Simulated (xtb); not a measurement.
# CH4ClNSi (SMILES Cl[SiH]1CN1) at GFN2-xTB

Aim: the adiabatic electron affinity of CH4ClNSi at GFN2-xTB, from 2 runs. 

The results are computed with xtb 6.7.1 later snapshot.

3 further runs of the same task are left out: 1 that didn't finish, 2 set aside as unsound or not needed.

### 1 The molecule

The species is CH4ClNSi (8 atoms), meant as a singlet with charge 0. As SMILES, `Cl[SiH]1CN1`. Geometry: a rough force-field guess. The run starts from this shape.

Bond lengths: Cl1–Si2 1.981 Å, Si2–C3 1.811 Å, Si2–N4 1.713 Å, C3–N4 1.402 Å, Si2–H5 1.495 Å, C3–H6 1.116 Å, C3–H7 1.068 Å, N4–H8 1.045 Å. Some angles: Cl1–Si2–C3 114.1°, Cl1–Si2–N4 107.2°, C3–Si2–N4 46.8°, Si2–C3–N4 62.9°, Si2–N4–C3 70.3°, Cl1–Si2–H5 117.2°, C3–Si2–H5 126.4°, N4–Si2–H5 102.3°, Si2–C3–H6 115.7°, Si2–C3–H7 120.5°.

### 2 A structure relaxation at GFN2-xTB

Contents of geom.xyz:

```xyz
8
CH4ClNSi
Cl    -2.226700     0.661400    -0.406600
Si    -0.253400     0.727500    -0.565400
C      0.624200    -0.116000     0.775200
N      0.325000    -0.872100    -0.366500
H      0.312300     1.107600    -1.896000
H      1.708400     0.130800     0.875300
H      0.148600    -0.274600     1.718300
H     -0.546100    -1.421800    -0.190000
```

Run with:

```bash
$ xtb geom.xyz --json -o --gfn 2 > run.log
```

The log of the run:

```text
* xtb version 6.7.1
[...]
          :  # basis functions                  32          :
[...]
          :  # electrons                        24          :
[...]
          :  Hamiltonian                  GFN2-xTB          :
[...]
          :  net charge                          0          :
          :  unpaired electrons                  0          :
[...]
   *** convergence criteria satisfied after 17 iterations ***
[...]
   *** GEOMETRY OPTIMIZATION CONVERGED AFTER 13 ITERATIONS ***
[...]
   *** convergence criteria satisfied after 3 iterations ***
[...]
         ::                     SUMMARY                     ::
         :::::::::::::::::::::::::::::::::::::::::::::::::::::
         :: total energy             -13.378589902138 Eh    ::
         :: gradient norm              0.000418149496 Eh/a0 ::
         :: HOMO-LUMO gap              4.204693626172 eV    ::
         ::.................................................::
         :: SCC energy               -13.491441733746 Eh    ::
         :: -> isotropic ES            0.028749424447 Eh    ::
         :: -> anisotropic ES          0.002463743187 Eh    ::
         :: -> anisotropic XC          0.006956290792 Eh    ::
         :: -> dispersion             -0.004661337955 Eh    ::
         :: repulsion energy           0.112851831608 Eh    ::
         :: add. restraining           0.000000000000 Eh    ::
         :: total charge              -0.000000000000 e     ::
         :::::::::::::::::::::::::::::::::::::::::::::::::::::
[...]
        12        2.0000           -0.3618322              -9.8460 (HOMO)
        13                         -0.2073126              -5.6413 (LUMO)
[...]
     #   Z          covCN         q      C6AA      α(0)
     1  17          0.804    -0.226   106.175    15.763
     2  14          3.428     0.494   104.711    20.024
     3   6          3.634    -0.087    22.590     6.840
     4   7          2.585    -0.340    28.761     7.965
     5   1          0.924    -0.032     3.689     3.003
     6   1          0.925     0.029     2.603     2.523
     7   1          0.925     0.019     2.743     2.590
     8   1          0.860     0.144     1.445     1.883
[...]
     #   Z sym  total        # sym  WBO       # sym  WBO       # sym  WBO
 ---------------------------------------------------------------------------
     1  17      1.232 --     2      1.069
     2  14      3.935 --     4      1.122     1      1.069     3      0.872
                             5      0.851
     3   6      3.924 --     4      0.988     7      0.986     6      0.986
                             2      0.872
     4   7      3.180 --     2      1.122     3      0.988     8      0.955
     5   1      0.999 --     2      0.851
     6   1      0.999 --     3      0.986
     7   1      1.000 --     3      0.986
     8   1      0.979 --     4      0.955
 ---------------------------------------------------------------------------
[...]
molecular dipole:
                 x           y           z       tot (Debye)
 q only:        0.409       0.133      -0.170
   full:        0.082       0.068      -0.006       0.272
molecular quadrupole (traceless):
[...]
          | TOTAL ENERGY              -13.378589902138 Eh   |
          | GRADIENT NORM               0.000418149496 Eh/α |
          | HOMO-LUMO GAP               4.204693626172 eV   |
           -------------------------------------------------
[...]
```

Standard error:

```text
normal termination of xtb
```

It also wrote xtbopt.xyz:

```text
8
 energy: -13.378589902138 gnorm: 0.000418149496 xtb: 6.7.1
Cl          -2.30505442788886        1.10594699721920       -0.42686873641693
Si          -0.37055700436677        0.60323167853835       -0.67772634507916
C            0.61025221374056       -0.04281684477275        0.77216234154572
N            0.26362110102496       -0.96009775272787       -0.35167149468861
H            0.24218086467440        1.21981602260592       -1.82578326187166
H            1.67875483245351        0.09235328615706        0.88184575351591
H            0.11804970309230       -0.21785712214525        1.72188009409009
H           -0.14494728273010       -1.85777626487466       -0.14953835109537
```

It took 0.062 s on 1 thread of Arm Neoverse V2, shared host.

Steps, from the record of the run:

```
step  energy from the first frame kept (eV)
   0                                 0.0000
   1                                -0.4426
   2                                -0.5977
   3                                -0.6430
   4                                -0.6686
   5                                -0.6843
   6                                -0.6935
   7                                -0.6985
   8                                -0.7022
   9                                -0.7029
  10                                -0.7037
  11                                -0.7038
  12                                -0.7039
```

After the run. Bond lengths: Cl1–Si2 2.014 Å, Si2–C3 1.866 Å, Si2–N4 1.718 Å, C3–N4 1.491 Å, Si2–H5 1.440 Å, C3–H6 1.083 Å, C3–H7 1.084 Å, N4–H8 1.007 Å. Some angles: Cl1–Si2–C3 119.6°, Cl1–Si2–N4 123.9°, C3–Si2–N4 49.0°, Si2–C3–N4 60.3°, Si2–N4–C3 70.7°, Cl1–Si2–H5 113.6°, C3–Si2–H5 123.0°, N4–Si2–H5 112.6°, Si2–C3–H6 123.7°, Si2–C3–H7 119.9°.

### 3 The doublet anion: an optimisation with harmonic vibrations at GFN2-xTB

Contents of geo.gen:

```
8 C
 Cl Si C N H
   1  1     -2.30505400      1.10594700     -0.42686900
   2  2     -0.37055700      0.60323200     -0.67772600
   3  3      0.61025200     -0.04281700      0.77216200
   4  4      0.26362100     -0.96009800     -0.35167100
   5  5      0.24218100      1.21981600     -1.82578300
   6  5      1.67875500      0.09235300      0.88184600
   7  5      0.11805000     -0.21785700      1.72188000
   8  5     -0.14494700     -1.85777600     -0.14953800
```

Run with:

```bash
$ xtb geo.gen --gfn 2 -c -1 -u 1 --ohess extreme > xtb.out 2> xtb.err
```

The log of the run, shortened:

```text
* xtb version 6.7.1
[...]
          :  # basis functions                  32          :
[...]
          :  # electrons                        25          :
[...]
          :  Hamiltonian                  GFN2-xTB          :
[...]
          :  net charge                         -1          :
          :  unpaired electrons                  1          :
[...]
   *** convergence criteria satisfied after 15 iterations ***
[...]
   *** GEOMETRY OPTIMIZATION CONVERGED AFTER 29 ITERATIONS ***
[...]
   *** convergence criteria satisfied after 3 iterations ***
[...]
         ::                     SUMMARY                     ::
         :::::::::::::::::::::::::::::::::::::::::::::::::::::
         :: total energy             -13.526529625317 Eh    ::
         :: gradient norm              0.000030367851 Eh/a0 ::
         :: HOMO-LUMO gap              3.053904046107 eV    ::
         ::.................................................::
         :: SCC energy               -13.620566409667 Eh    ::
         :: -> isotropic ES            0.143317233652 Eh    ::
         :: -> anisotropic ES         -0.004672380322 Eh    ::
         :: -> anisotropic XC          0.001014394754 Eh    ::
         :: -> dispersion             -0.005404635065 Eh    ::
         :: repulsion energy           0.094036784350 Eh    ::
         :: add. restraining           0.000000000000 Eh    ::
         :: total charge              -1.000000000000 e     ::
         :::::::::::::::::::::::::::::::::::::::::::::::::::::
[...]
        13        1.0000           -0.1012446              -2.7550 (HOMO)
        14                          0.0109844               0.2989 (LUMO)
[...]
molecular dipole:
                 x           y           z       tot (Debye)
 q only:        2.466      -0.419       1.711
   full:        2.804      -1.134       1.749       8.879
molecular quadrupole (traceless):
[...]
          | TOTAL ENERGY              -13.526529625442 Eh   |
          | TOTAL ENTHALPY            -13.470996402580 Eh   |
          | TOTAL FREE ENERGY         -13.507607230447 Eh   |
          | GRADIENT NORM               0.000029728620 Eh/α |
[...]
```

Standard error:

```text
normal termination of xtb
```

Wall time 0.22 s (1 thread of Arm Neoverse V2, shared host).

### 4 Results

At GFN2-xTB:

| quantity | value |
| --- | --- |
| run 1, GFN2-xTB: total energy at the end | -13.37859 Eh |
| run 1, GFN2-xTB: dipole moment | 0.27 D |
| run 1, GFN2-xTB: HOMO energy | -9.85 eV |
| run 1, GFN2-xTB: LUMO energy | -5.64 eV |
| run 1, GFN2-xTB: HOMO–LUMO gap | 4.20 eV |
| run 1, GFN2-xTB: dispersion energy | -12.24 kJ/mol |
| run 1, GFN2-xTB: mean polarisability (D4 model) | 60.6 bohr³ |
| doublet anion: total energy at the end | -13.52653 Eh |
| doublet anion: HOMO energy (partly filled) | -2.75 eV |
| doublet anion: LUMO energy | 0.30 eV |
| doublet anion: dispersion energy | -14.19 kJ/mol |
| doublet anion: mean polarisability (D4 model) | 67.9 bohr³ |
| doublet anion: lowest harmonic wavenumber | 88 cm⁻¹ |
| doublet anion: highest harmonic wavenumber | 3388 cm⁻¹ |
| doublet anion: zero-point energy | 128.0 kJ/mol |
| adiabatic electron affinity (to the doublet anion, no zero-point term) | 4.026 eV |

In words: No empirical shift is applied, and without it xTB methods put this difference several eV too high. The adiabatic electron affinity (to the doublet anion, no zero-point term) is 4.03 eV (93 kcal/mol). The optimisation (run 1, GFN2-xTB) took 13 steps and changed the energy by -0.704 eV. Mulliken charges (run 1, GFN2-xTB) run from -0.34 on N4 to +0.49 on Si2. All 18 modes (doublet anion) are real, so the shape is a minimum at this level. Mulliken charges (doublet anion) run from -0.69 on Cl1 to +0.37 on Si2.
